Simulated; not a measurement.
# SnTe3: a closer look at a trial structure, part 2 of 4

Aim: for this structure of SnTe3, repeat the electronic structure at other levels of theory and fit an equation of state.

DFT PBE, scalar-relativistic, plane waves, PAW. Earlier steps stand in the parts before.

## (3) Level of theory: LDA

input.yaml reads:

```yaml
crystal:
  lattice:
    - [6.0410829792, 0.0, 0.0]
    - [-3.0205414896, 5.2317313264, 0.0]
    - [0.0, 0.0, 4.3021773323]
  atoms:
    - { symbol: Sn, position: [0.0, 0.0, 0.5] }
    - { symbol: Te, position: [0.5976468049, 0.0, 0.0] }
    - { symbol: Te, position: [0.0, 0.5976468049, 0.0] }
    - { symbol: Te, position: [0.4023531951, 0.4023531951, 0.0] }
basis:
  ecutwfc: 420
kpoints:
  mp_grid: { grid: [12, 12, 10] }
  band_path:
    path:
      - [[0.0, 0.0, 0.0], [0.5, 0.0, 0.0], [0.33333333, 0.33333333, 0.0], [0.0, 0.0, 0.0], [0.0, 0.0, 0.5], [0.5, 0.0, 0.5], [0.33333333, 0.33333333, 0.5], [0.0, 0.0, 0.5]]
      - [[0.5, 0.0, 0.5], [0.5, 0.0, 0.0]]
      - [[0.33333333, 0.33333333, 0.5], [0.33333333, 0.33333333, 0.0]]
    npoints: 14
hamiltonian:
  xc: lda
scf:
  occupations: { method: gaussian, width: 0.1 }
  n_extra_bands: 10
output:
  forces: true
  stress: true
  eigenvalues: true
  populations: true
  dos: { projected: true, de: 0.02, nscf_kmesh: { grid: [15, 15, 12] } }
  bader: true
  write_density: true
  write_potential: true
  elf: true
  volumetric_format: npy
```

The run is started by

```sh
$ dft run input.yaml --threads 1 --pin off --max-ram 2560MiB --backend cpu --events-out ev --progress --plain --runs-dir out
```

What it wrote:

```text
Warning: RAYON_NUM_THREADS=1 ignored (pool sized by the plan → 1); use --threads N
scf.n_extra_bands = 10 over 31 filled bands (N_el = 62.0): the run solves 41 bands
Engine: dft, x86_64-unknown-linux-gnu
Pseudopotentials: kind: paw
Pseudopotential: Sn, paw, valence charge 14, recommended cutoff 420 eV (normal), Sn.paw
Pseudopotential: Te, paw, valence charge 16, recommended cutoff 420 eV (normal), Te.paw
Functional definition: SPW92
  exchange = slater_x
  correlation = pw_c
Crystal: 4 atoms, lattice volume = 135.972 Å³
Basis set: ecut = 420 eV, 2685 PW (Γ)
Bands: 41, of which v1, the nominal top of the filled ones, is band 31 counted from 1 (30 counted from 0)
Symmetry: 12 space group operations
Space group: P-62m (ITA 189), of the structure as read, at distance tolerance 5.1e-5 Å
k-points: 114 of 1440 (time reversal used)
Non-local potential: Sn, projectors of the file, l = 0: 2, l = 1: 2, l = 2: 2, l = 3: 2
Non-local potential: Te, projectors of the file, l = 0: 2, l = 1: 2, l = 2: 2, l = 3: 2
PAW form: soft (Blöchl's): semilocal exchange-correlation on the pseudo side does not see the compensation charge
PAW frozen core: Sn, regenerated for the run's functional, and the local potential with it (the file was generated under x = pbe(κ = 0.804, μ = 0.2195149727645171), c = pbe(β = 0.06672455060314922))
PAW frozen core: Te, regenerated for the run's functional, and the local potential with it (the file was generated under x = pbe(κ = 0.804, μ = 0.2195149727645171), c = pbe(β = 0.06672455060314922))
PAW one-centre angular grid: Sn, 590 points (default); XC on 64 Gauss nodes
PAW one-centre angular grid: Te, 590 points (default); XC on 64 Gauss nodes
Initial density: superposition of atomic densities (neutral atoms: chi_scale 0, normalization atom), corrected by the library's trained network
Initial wavefunctions: pseudopotential atomic-orbital guess
Functional: x = slater, c = lda
SCF iter   1: F=—  HF=-26360.771542 eV  |F-HF|=—  |Δ(HF+E_count)|=         —  Δρ=4.84e-3  dr2=1.58e-2  ethr=1.77e-3  ⟨swp⟩=9.5  Hψ=22693  notcnv=0  defer=74
preconditioner: auto → LDOS  [metal: Δε(μ)=0.005 eV  Ē_g=9.504 eV  σ=0.100 eV  W_gap=0.03  n_scr=26 (ndim 8)  ℏωp=14.9 eV  f_vac=0.047  D(μ)=2.91/eV (n_scr^D=20)  β→1.0]
SCF iter   2: F=—  HF=-26360.763626 eV  |F-HF|=—  |Δ(HF+E_count)|=   7.92e-3  Δρ=1.41e-3  dr2=2.22e-3  ethr=2.56e-5  ⟨swp⟩=2.6  Hψ=9086  notcnv=0  defer=102
SCF iter   3: F=—  HF=-26360.762420 eV  |F-HF|=—  |Δ(HF+E_count)|=   1.21e-3  Δρ=5.46e-4  dr2=2.67e-4  ethr=3.58e-6  ⟨swp⟩=2.0  Hψ=7686  notcnv=0  defer=102
SCF iter   4: F=—  HF=-26360.762290 eV  |F-HF|=—  |Δ(HF+E_count)|=   1.30e-4  Δρ=9.71e-5  dr2=9.62e-6  ethr=4.31e-7  ⟨swp⟩=2.0  Hψ=5961  notcnv=0  defer=102
SCF iter   5: F=—  HF=-26360.762298 eV  |F-HF|=—  |Δ(HF+E_count)|=   8.13e-6  Δρ=2.22e-5  dr2=7.29e-7  ethr=1.55e-8  ⟨swp⟩=2.0  Hψ=7706  notcnv=0  defer=102
SCF iter   6: F=—  HF=-26360.762298 eV  |F-HF|=—  |Δ(HF+E_count)|=   1.17e-7  Δρ=8.99e-6  dr2=1.17e-7  ethr=1.61e-10  ⟨swp⟩=15.9  Hψ=37024  notcnv=0
SCF iter   7: F=-26360.762298 eV  HF=-26360.762298 eV  |F-HF|=1.31e-9  |Δ(HF+E_count)|=   3.84e-8  Δρ=1.53e-6  dr2=3.08e-9  ethr=1.61e-10  ⟨swp⟩=8.9  Hψ=25880  notcnv=0
SCF 1 converged in 7 iterations: F = -26360.762298 eV  dr2 = 3.08e-9
NSCF: frozen V_eff on 129 k-points
NSCF: frozen V_eff on 189 k-points
SCF converged after 7 iterations
Free energy (F): -26360.762298 eV
Harris-Foulkes:  -26360.762298 eV  (|F-HF|=1.31e-9)
Internal energy: -26360.747587 eV  (E = F + TS)
E sigma→0 (E₀):  -26360.754943 eV
Entropy (-TS):   -0.014711 eV (-3.678 meV/atom)
Fermi energy:    8.065039 eV
--- Per-component energies (eV) ---
  E_band       = -934.439562
  E_kinetic    = 729.045125
  E_local      = -4960.991930  (includes V_loc(G=0)·N_el)
  E_nonlocal   = -943.419505
  E_hartree    = 3074.556559
  E_xc         = -749.758560
  E_vxc        = -411.745176  (∫ρ·V_xc dr)
  E_paw        = -17520.959663  (= ΣΔE_a)
  E_vpaw       = -1496.441665  (= ΣTr[D̂ρ^β])
  E_aug_tail   = -0.000599  (compensation charges beyond the density's cutoff)
  E_ewald      = -5991.679896
  E_core_change = 2.460882  (= ΣΔE_core)
  E_smearing   = -0.014711  (= −TS)
  E_closure    = -0.000000  (closes the sum)
  Σ components = -26360.762298   (vs F -26360.762298, Δ=0.00e0)
--- Forces (eV/Å), atoms counted from 1 ---
  atom   1  Sn    -0.00000000     0.00000000    -0.00000000
  atom   2  Te     0.04660396     0.00000000    -0.00000000
  atom   3  Te    -0.02330198     0.04036021    -0.00000000
  atom   4  Te    -0.02330198    -0.04036021     0.00000000
  max |Σ_I F_I| component: 5.55e-17 eV/Å
--- Stress (GPa, compression-positive) ---
       -3.523166       0.000000       0.000000
        0.000000      -3.523166      -0.000000
        0.000000      -0.000000      -2.749607
  P = ⅓ Tr σ = -3.2653 GPa (-32.653 kbar)
--- Band table (eV; the first three rows and the last of 114) ---
  k-point 0: bands = ["-28.8540", "-28.8540", "-28.8485", "-28.8253", "-28.8253", "-28.8159", "-28.7529", "-28.7370", "-28.7370", "-28.6821", "-28.6821", "-28.6779", "-28.6766", "-28.6576", "-28.6576", "-13.4929", "-13.4929", "-13.4644", "-13.4644", "-13.4574", "-4.9109", "-1.9964", "-1.9964", "1.2930", "2.9389", "3.7623", "3.7623", "5.3515", "8.1679", "8.1679", "8.2715", "10.2000", "10.2000", "10.7934", "11.1463", "11.1463", "12.1696", "14.8285", "14.8285", "14.9794", "14.9794"]
  k-point 1: bands = ["-28.8540", "-28.8540", "-28.8485", "-28.8253", "-28.8253", "-28.8159", "-28.7529", "-28.7370", "-28.7370", "-28.6821", "-28.6821", "-28.6779", "-28.6765", "-28.6575", "-28.6575", "-13.4928", "-13.4928", "-13.4650", "-13.4650", "-13.4561", "-4.8791", "-1.9736", "-1.9736", "1.2557", "2.9601", "3.8128", "3.8128", "5.1365", "7.8479", "7.8479", "8.3028", "10.2191", "10.2191", "10.6661", "11.0571", "11.0571", "12.5771", "14.2224", "14.7149", "14.7149", "15.5992"]
  k-point 2: bands = ["-28.8540", "-28.8540", "-28.8485", "-28.8253", "-28.8253", "-28.8159", "-28.7530", "-28.7371", "-28.7371", "-28.6822", "-28.6822", "-28.6779", "-28.6762", "-28.6571", "-28.6571", "-13.4926", "-13.4926", "-13.4666", "-13.4666", "-13.4528", "-4.7924", "-1.9124", "-1.9124", "1.1304", "3.0168", "3.9559", "3.9559", "4.7998", "7.1849", "7.1849", "7.8688", "10.0403", "10.0403", "10.8848", "10.8848", "11.1037", "13.2044", "13.2750", "15.2834", "15.2834", "16.2960"]
  k-point 113: bands = ["-28.8621", "-28.8621", "-28.8399", "-28.8387", "-28.8092", "-28.8092", "-28.7454", "-28.7454", "-28.7365", "-28.6833", "-28.6800", "-28.6800", "-28.6662", "-28.6662", "-28.6570", "-13.4918", "-13.4918", "-13.4711", "-13.4711", "-13.4440", "-3.3537", "-3.3537", "-2.2841", "0.9970", "4.2503", "4.3593", "4.3593", "4.7744", "4.7744", "7.6839", "8.7657", "8.7657", "8.9586", "10.2141", "10.2141", "11.0430", "14.0082", "14.0082", "14.1399", "14.1399", "15.9315"]
--- Löwdin populations: 4 sites ---
  site symbol       q [e]
     0     Sn     13.8528
     1     Te     15.9949
     2     Te     15.9949
     3     Te     15.9949
  spilling = 0.002622 (of n_electrons = 62.000000)
--- Bader charges: 4 sites ---
  site symbol  charge [e]  shift [e]
     0     Sn      0.6157     0.0000
     1     Te     -0.2052     0.0000
     2     Te     -0.2052     0.0000
     3     Te     -0.2052     0.0000
  estimated error of the sums over rays = 2.0e-4 e
```

Run time: 1.7 min. Hardware: 1 thread of Intel Xeon 6975P-C (Granite Rapids), shared host; peak memory 0.93 GiB.

Per atom:

| atom | Löwdin electrons | Bader charge (e) | Bader volume (Å³) |
| --- | --- | --- | --- |
| Sn1 | 13.85 | +0.62 | 27.9 |
| Te2 | 15.99 | -0.21 | 36.0 |
| Te3 | 15.99 | -0.21 | 36.0 |
| Te4 | 15.99 | -0.21 | 36.0 |

The Löwdin counts miss 0.16 of the 62 electrons, which the atomic orbitals do not span, so they are no charges.

From bands.tsv, the levels nearest the Fermi level at the path's corners, in eV from the Fermi level:

| point | band 28 | band 29 | band 30 | band 31 | band 32 | band 33 | band 34 | band 35 |
| --- | --- | --- | --- | --- | --- | --- | --- | --- |
| Γ | -2.71 | 0.10 | 0.10 | 0.21 | 2.13 | 2.13 | 2.73 | 3.08 |
| M | -1.57 | -1.49 | -0.40 | -0.30 | -0.16 | -0.16 | 2.41 | 2.70 |
| K | -1.23 | -1.17 | -1.17 | -0.22 | -0.22 | 0.68 | 1.93 | 1.93 |
| Γ | -2.71 | 0.10 | 0.10 | 0.21 | 2.13 | 2.13 | 2.73 | 3.08 |
| A | -2.98 | -2.22 | -2.21 | -2.21 | 0.92 | 0.92 | 2.84 | 2.84 |
| L | -2.22 | -2.20 | -1.16 | -1.04 | -0.16 | 1.77 | 1.95 | 3.00 |
| H | -3.29 | -3.29 | -0.38 | 0.70 | 0.70 | 0.89 | 2.15 | 2.15 |
| A | -2.98 | -2.22 | -2.21 | -2.21 | 0.92 | 0.92 | 2.84 | 2.84 |
| L | -2.22 | -2.20 | -1.16 | -1.04 | -0.16 | 1.77 | 1.95 | 3.00 |
| M | -1.57 | -1.49 | -0.40 | -0.30 | -0.16 | -0.16 | 2.41 | 2.70 |
| H | -3.29 | -3.29 | -0.38 | 0.70 | 0.70 | 0.89 | 2.15 | 2.15 |
| K | -1.23 | -1.17 | -1.17 | -0.22 | -0.22 | 0.68 | 1.93 | 1.93 |

States per cell in windows of 1 eV, from dos.tsv and pdos.tsv (zero at the Fermi level):

| from | to | total | Sn 5s | Sn 5p | Te 5p |
| --- | --- | --- | --- | --- | --- |
| -8 | -7 | 1.00 | 0.72 | 0.00 | 0.24 |
| -7 | -6 | 1.00 | 0.63 | 0.00 | 0.24 |
| -6 | -5 | 0.16 | 0.00 | 0.01 | 0.15 |
| -5 | -4 | 2.22 | 0.06 | 0.22 | 1.84 |
| -4 | -3 | 2.55 | 0.06 | 0.43 | 1.95 |
| -3 | -2 | 3.29 | 0.07 | 0.49 | 2.59 |
| -2 | -1 | 3.05 | 0.08 | 0.34 | 2.50 |
| -1 | 0 | 2.75 | 0.13 | 0.19 | 2.31 |
| 0 | 1 | 2.14 | 0.07 | 0.35 | 1.55 |
| 1 | 2 | 2.32 | 0.02 | 0.76 | 1.33 |
| 2 | 3 | 3.75 | 0.01 | 1.79 | 1.58 |
| 3 | 4 | 1.48 | 0.00 | 0.69 | 0.63 |
| 4 | 5 | 1.01 | 0.00 | 0.13 | 0.23 |
| 5 | 6 | 2.82 | 0.00 | 0.08 | 0.10 |

A further 46 or so states lie below the table's range.

Density in a lattice plane of the grid's cell (edges 6.04 and 4.30 Å, at 0.000 of the third edge), which holds Sn and Te.

Ten even steps from '0' (0.02 e/Å³) to '9' (16.82 e/Å³):
```
000000000000146631000000
000000000000012110000000
000000000000000000000000
000000000000000000000000
110000000000000000000001
642000000000000000000024
973000000000000000000037
642000000000000000000024
110000000000000000000001
000000000000000000000000
000000000000000000000000
000000000000012110000000
000000000000146631000000
000000000000269951000000
```
Columns run along the first of these edges and rows up along the second, over one cell in 24 and 14 even steps from the bottom left corner. Atoms in the plane (fractional): Sn at (0.00, 0.50), Te at (0.60, 0.00).

ELF in the same plane.

Ten even steps from '0' (0.00) to '9' (0.71):
```
111100014777410025786321
332211013687753457886433
444421112589887789975444
444442101369999999765444
234544200135788876544443
002454310001233333344420
001454310000001112344410
002454310001233333344420
234544200135788876544443
444442101369999999765444
444421112589887789975444
332211013687753457886433
111100014777410025786321
100100114776302214776410
```
Columns run along the first of these edges and rows up along the second, over one cell in 24 and 14 even steps from the bottom left corner. Atoms in the plane (fractional): Sn at (0.00, 0.50), Te at (0.60, 0.00).

Both are smooth fields of the valence electrons: close to the nuclei they are not physical.

Outside the cores ELF peaks at 0.74 beside Te, off the lines to its neighbours, 1.4 Å from Te.

## (4) Comparison of the levels of theory

| level | gap (eV) | pressure (GPa) | CPU time | against the first |
| --- | --- | --- | --- | --- |
| PBE | 0.00 | 0.0 | 92 s | × 1 |
| r2SCAN | 0.00 | -0.6 | 2.6 min | × 1.7 |
| LDA | 0.00 | -3.3 | 1.7 min | × 1.1 |

All at the geometry relaxed with the first.

(Continued in part 3 of 4.)
